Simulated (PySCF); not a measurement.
# C₆H₇FO: a tour of settings, part 2 of 2

PySCF 2.14.0. Atoms count from 0.

## 6. J couplings: PBE0/6-31++G**

Job settings and geometry (Å):

```
{"job": {"kind": "j", "xc": "PBE0", "basis": "6-31++G**", "scf": {"aux": "def2-universal-jkfit", "conv": 1e-11}}, "charge": 0, "multiplicity": 1}
C     -1.168097     2.201053    -0.859959
C     -0.311167     1.204745    -1.040378
C      0.014041     0.170645    -0.057904
C      0.521416    -1.013749    -0.454378
C      0.887700    -2.171990     0.393174
C     -0.191179     0.435196     1.369761
O     -0.438956    -0.315726     2.253438
F     -0.014477     1.757006     1.682753
H     -1.367134     2.910350    -1.644260
H     -1.701645     2.353197     0.062237
H      0.175939     1.082100    -1.999131
H      0.684331    -1.150836    -1.517241
H      0.965727    -1.907835     1.443155
H      0.115845    -2.937336     0.299329
H      1.823243    -2.608830     0.047492
```

Method: PBE0/6-31++G** indirect spin-spin coupling, non-relativistic, gas phase.

The program printed:

```text
final grid: 127664 points
cycle   1  E = -407.2956659150  dE =  1.246e+00  |g| = 8.700e-01  |ddm| = 5.542e+00
cycle   2  E = -406.9038596999  dE =  3.918e-01  |g| = 1.683e+00  |ddm| = 5.329e+00
cycle   3  E = -407.4371644142  dE = -5.333e-01  |g| = 2.555e-01  |ddm| = 3.474e+00
cycle   4  E = -407.4497303978  dE = -1.257e-02  |g| = 7.584e-02  |ddm| = 8.872e-01
cycle   5  E = -407.4505448854  dE = -8.145e-04  |g| = 2.685e-02  |ddm| = 1.728e-01
cycle   6  E = -407.4507080226  dE = -1.631e-04  |g| = 4.504e-03  |ddm| = 9.720e-02
cycle   7  E = -407.4507110966  dE = -3.074e-06  |g| = 2.623e-03  |ddm| = 1.683e-02
cycle   8  E = -407.4507128897  dE = -1.793e-06  |g| = 4.916e-04  |ddm| = 8.188e-03
cycle   9  E = -407.4507129431  dE = -5.332e-08  |g| = 1.825e-04  |ddm| = 1.337e-03
cycle  10  E = -407.4507129504  dE = -7.304e-09  |g| = 6.614e-05  |ddm| = 7.354e-04
cycle  11  E = -407.4507129514  dE = -1.084e-09  |g| = 2.086e-05  |ddm| = 2.304e-04
cycle  12  E = -407.4507129516  dE = -1.082e-10  |g| = 5.401e-06  |ddm| = 5.915e-05
cycle  13  E = -407.4507129516  dE = -6.253e-12  |g| = 1.765e-06  |ddm| = 1.648e-05
converged SCF energy = -407.4507129516

Indirect spin-spin couplings (Hz)
  i      j    bonds     total        FC       PSO       DSO        SD
  0 C    1 C    1     89.390    97.372    -8.152     0.170         -
  0 C    2 C    2     -4.730    -4.667    -0.056    -0.007         -
  0 C    3 C    3     11.084    10.685     0.474    -0.076         -
  0 C    4 C    4     -0.835    -0.870     0.096    -0.060         -
  0 C    5 C    3      2.403     2.439    -0.079     0.043         -
  0 C    6 O    4      0.500     0.451     0.013     0.036         -
  0 C    7 F    4      4.701     5.229    -0.882     0.164     0.189
  0 C    8 H    1    169.250   168.494     0.134     0.622         -
  0 C    9 H    1    171.963   171.246    -0.016     0.734         -
  0 C   10 H    2     -5.731    -4.021    -1.223    -0.486         -
  0 C   11 H    4     -2.766    -2.778     0.255    -0.242         -
  0 C   12 H    5      0.520     0.574     0.169    -0.223         -
  0 C   13 H    5      5.502     5.581     0.114    -0.193         -
  0 C   14 H    5      2.627     2.712     0.160    -0.245         -
  1 C    2 C    1     74.298    76.092    -2.091     0.297         -
  1 C    3 C    2     -5.155    -5.102    -0.061     0.008         -
  1 C    4 C    3      4.412     4.431     0.038    -0.057         -
  1 C    5 C    2      1.137     1.099    -0.029     0.067         -
  1 C    6 O    3     -1.103    -1.061    -0.089     0.048         -
  1 C    7 F    3     -4.417    -3.051    -1.421     0.115    -0.060
  1 C    8 H    2     -5.312    -3.559    -1.282    -0.471         -
  1 C    9 H    2     -6.400    -4.615    -1.358    -0.426         -
  1 C   10 H    1    168.697   167.645     0.107     0.945         -
  1 C   11 H    3      8.361     8.406    -0.224     0.178         -
  1 C   12 H    4     -0.923    -0.841     0.150    -0.231         -
  1 C   13 H    4     -5.565    -5.488     0.126    -0.202         -
  1 C   14 H    4     -2.776    -2.704     0.146    -0.218         -
  2 C    3 C    1     95.179   102.810    -7.895     0.264         -
  2 C    4 C    2     -1.833    -1.404    -0.417    -0.012         -
  2 C    5 C    1     92.322    94.008    -2.094     0.408         -
  2 C    6 O    2      0.653     0.050     0.581     0.022         -
  2 C    7 F    2     50.298    54.401    -4.670     0.124     0.444
  2 C    8 H    3     11.944    12.161     0.179    -0.395         -
  2 C    9 H    3      7.707     7.762    -0.158     0.103         -
  2 C   10 H    2      1.645     2.066    -0.360    -0.061         -
  2 C   11 H    2     -3.930    -2.333    -1.397    -0.199         -
  2 C   12 H    3      4.469     4.755    -0.391     0.105         -
  2 C   13 H    3     12.015    12.157     0.055    -0.198         -
  2 C   14 H    3      8.977     9.154     0.156    -0.333         -
  3 C    4 C    1     56.819    58.258    -1.639     0.200         -
  3 C    5 C    2     -0.631    -0.749     0.061     0.057         -
  3 C    6 O    3     -1.233    -1.585     0.345     0.007         -
  3 C    7 F    3      8.553     3.502     5.361    -0.282    -0.029
  3 C    8 H    4     -2.940    -2.917     0.273    -0.295         -
  3 C    9 H    4     -3.356    -3.379     0.287    -0.265         -
  3 C   10 H    3      6.115     6.322    -0.317     0.110         -
  3 C   11 H    1    168.584   167.989    -0.302     0.896         -
  3 C   12 H    2     -6.172    -5.786    -0.267    -0.119         -
  3 C   13 H    2    -13.984   -13.993     0.108    -0.100         -
  3 C   14 H    2     -9.697    -9.393    -0.162    -0.142         -
  4 C    5 C    3      1.750     1.798    -0.093     0.045         -
  4 C    6 O    4     -1.450    -1.355    -0.074    -0.021         -
  4 C    8 H    5      0.870     0.937     0.173    -0.240         -
  4 C    9 H    5      0.563     0.610     0.148    -0.196         -
  4 C   10 H    4     -0.768    -0.694     0.132    -0.206         -
  4 C   11 H    2      0.396     0.693    -0.022    -0.275         -
  4 C   12 H    1    147.695   146.209     0.732     0.753         -
  4 C   13 H    1    142.289   140.552     1.052     0.685         -
  4 C   14 H    1    141.386   139.673     1.057     0.656         -
  5 C    6 O    1      4.374    -6.080    10.588    -0.133         -
  5 C    7 F    1   -293.003  -260.163   -35.066     1.224     1.002
  5 C    8 H    4     -1.207    -1.118     0.158    -0.247         -
  5 C    9 H    4     -0.558    -0.732    -0.228     0.401         -
  5 C   10 H    3      6.285     6.323     0.246    -0.284         -
  5 C   11 H    3     12.805    12.900     0.233    -0.328         -
  5 C   12 H    4     -0.191    -0.195    -0.387     0.390         -
  5 C   13 H    4     -2.773    -2.679    -0.019    -0.076         -
  5 C   14 H    4     -1.962    -1.900     0.117    -0.179         -
  6 O    7 F    2     38.081   -25.340    65.570     0.167    -2.316
  6 O    9 H    5     -0.198    -0.261     0.002     0.061         -
  6 O   10 H    4     -0.200    -0.289    -0.137     0.227         -
  6 O   11 H    4      0.771     0.645    -0.095     0.221         -
  6 O   12 H    5     -0.243    -0.148     0.234    -0.328         -
  6 O   13 H    5     -0.821    -0.875     0.068    -0.015         -
  6 O   14 H    5     -1.016    -1.033    -0.108     0.125         -
  7 F    8 H    5      1.824     2.214     0.288    -0.819     0.141
  7 F    9 H    5      6.350     6.415    -1.548     1.642    -0.159
  7 F   10 H    4     -1.078    -0.170     0.292    -1.140    -0.059
  7 F   11 H    4     10.200     9.819     1.844    -1.311    -0.153
  7 F   12 H    5      0.220     0.703     0.232    -0.531    -0.184
  7 F   13 H    5      0.349     0.707     0.813    -1.115    -0.055
  7 F   14 H    5      1.216     1.474     0.663    -0.942     0.021
  8 H    9 H    2     -5.141    -4.429     2.552    -3.264         -
  8 H   10 H    3     11.804    12.234     0.092    -0.522         -
  8 H   11 H    5      1.147     1.374     0.523    -0.750         -
  8 H   12 H    6     -0.536    -0.220     0.656    -0.972         -
  8 H   13 H    6     -2.640    -2.367     0.533    -0.805         -
  8 H   14 H    6     -1.624    -1.344     0.573    -0.853         -
  9 H   10 H    3     16.108    17.615     1.616    -3.122         -
  9 H   11 H    5      0.863     1.230     0.781    -1.148         -
  9 H   12 H    6     -0.439    -0.221     0.456    -0.673         -
  9 H   13 H    6     -2.578    -2.370     0.395    -0.603         -
  9 H   14 H    6     -1.553    -1.248     0.638    -0.943         -
 10 H   11 H    4     -0.919    -1.565    -1.283     1.929         -
 10 H   13 H    5      2.087     2.331     0.565    -0.809         -
 10 H   14 H    5      0.937     1.088     0.377    -0.529         -
 11 H   12 H    3     10.688    11.674     1.724    -2.711         -
 11 H   13 H    3      4.544     4.835     0.713    -1.004         -
 11 H   14 H    3      7.355     7.369     0.191    -0.206         -
 12 H   13 H    2    -19.627   -19.192     1.839    -2.274         -
 12 H   14 H    2    -13.798   -13.217     1.996    -2.577         -
 13 H   14 H    2    -23.381   -22.908     2.100    -2.573         -
```

Run time: 39 s. Hardware: 1 thread of Arm Neoverse V1, shared host; peak memory 0.94 GiB.

The basis is not made for couplings: without tight functions at the nuclei these values are rough.

Beyond four bonds or across contacts, the largest of 1 Hz or more: F7–H9 6.3 Hz, C0–H13 5.5 Hz, H8–H13 -2.6 Hz, C0–H14 2.6 Hz.

A choice of the couplings up to four bonds, sorted by the number of bonds, with means over like pairs; isotopes 13C, 19F, 1H, 17O:

```
   pair  bonds  J (Hz)  Fermi contact (Hz)  dihedral (°)
  C5–F7      1  -293.0              -260.2             –
  C0–H9      1   172.0               171.2             –
  C0–H8      1   169.2               168.5             –
 C1–H10      1   168.7               167.6             –
 C3–H11      1   168.6               168.0             –
 C4–H12      1   143.8               142.1             –
  C2–C3      1    95.2               102.8             –
  C2–C5      1    92.3                94.0             –
  C0–C1      1    89.4                97.4             –
  C2–F7      2    50.3                54.4             –
  O6–F7      2    38.1               -25.3             –
H12–H13      2   -18.9               -18.4             –
 C3–H12      2   -10.0                -9.7             –
  C1–H9      2    -6.4                -4.6             –
 C0–H10      2    -5.7                -4.0             –
  C1–H8      2    -5.3                -3.6             –
  C1–C3      2    -5.2                -5.1             –
  H8–H9      2    -5.1                -4.4             –
 H9–H10      3    16.1                17.6           178
 C5–H11      3    12.8                12.9          -178
  C2–H8      3    11.9                12.2          -179
 H8–H10      3    11.8                12.2            -2
  C0–C3      3    11.1                10.7           158
  C3–F7      3     8.6                 3.5           148
 C2–H12      3     8.5                 8.7             –
 C1–H11      3     8.4                 8.4             1
  C2–H9      3     7.7                 7.8             1
 F7–H11      4    10.2                 9.8             –
  C0–F7      4     4.7                 5.2             –
  C3–H9      4    -3.4                -3.4             –
 C1–H12      4    -3.1                -3.0             –
  C3–H8      4    -2.9                -2.9             –
 C0–H11      4    -2.8                -2.8             –
 C5–H12      4    -1.6                -1.6             –
  C4–O6      4    -1.4                -1.4             –
  C5–H8      4    -1.2                -1.1             –
```

Means hide unlike values in this fixed geometry: H12–H13 from -23.4 to -13.8 Hz; C3–H12 from -14.0 to -6.2 Hz; C2–H12 from 4.5 to 12.0 Hz. They hold only if the pairs exchange fast.

The spin-dipole term was solved for some atoms only; pairs without it lack that part.

The response was solved for the nuclei of C, F, H alone, so couplings that need other nuclei can be missing.

Quadrupole couplings from the field gradients of the same density:

```
atom  isotope  eQq/h (MHz)     η
  O6      17O        9.046  0.23
```

Joined with the shifts from before (HSE06/6-311+G(2d,p), unscaled), the couplings predict the line list below for 400 MHz.

¹H NMR δ 7.00 (dqd, J = 10.2, 7.5, 1.1 Hz, 1H), 6.77 (m, 1H), 5.81 (m, 1H), 5.62 (m, 1H), 2.33 (dq, J = 7.5, 1.4 Hz, 3H).

## 7. Summary of results

What follows sums up all 2 parts.

```
                                                                    quantity                                            value
                                ¹³C shifts against TMS (HSE06/6-311+G(2d,p))      164.4, 158.2, 139.9, 135.3, 125.2, 19.0 ppm
¹H shifts against TMS (HSE06/6-311+G(2d,p), means over atoms taken as alike)                 7.00, 6.77, 5.81, 5.62, 2.33 ppm
                                ¹⁷O shifts against H2O (HSE06/6-311+G(2d,p))                                        444.5 ppm
                              ¹⁹F shifts against CFCl3 (HSE06/6-311+G(2d,p))                                         46.7 ppm
                              largest coupling of the table (PBE0/6-31++G**)                         ¹J(C,F) C5–F7, -293.0 Hz
                                               property runs in this session  5, of which 1 failed and 2 gave unsound results
```

Single values in the summary come from the first sound run of each kind (PBE0/6-31++G**; HSE06/6-311+G(2d,p)), which need not be the best level. At HSE06/6-311+G(2d,p): The widest tensor belongs to O6: span 608 ppm, with a paramagnetic part of -508 ppm. In the run at PBE0/6-31++G**, the largest coupling of the table is C5–F7, -293.0 Hz, of which the Fermi-contact term gives -260.2 Hz. Couplings across rotatable bonds belong to this one conformer; where others are populated, the observed values are averages. Couplings from bases without tight functions are rough.
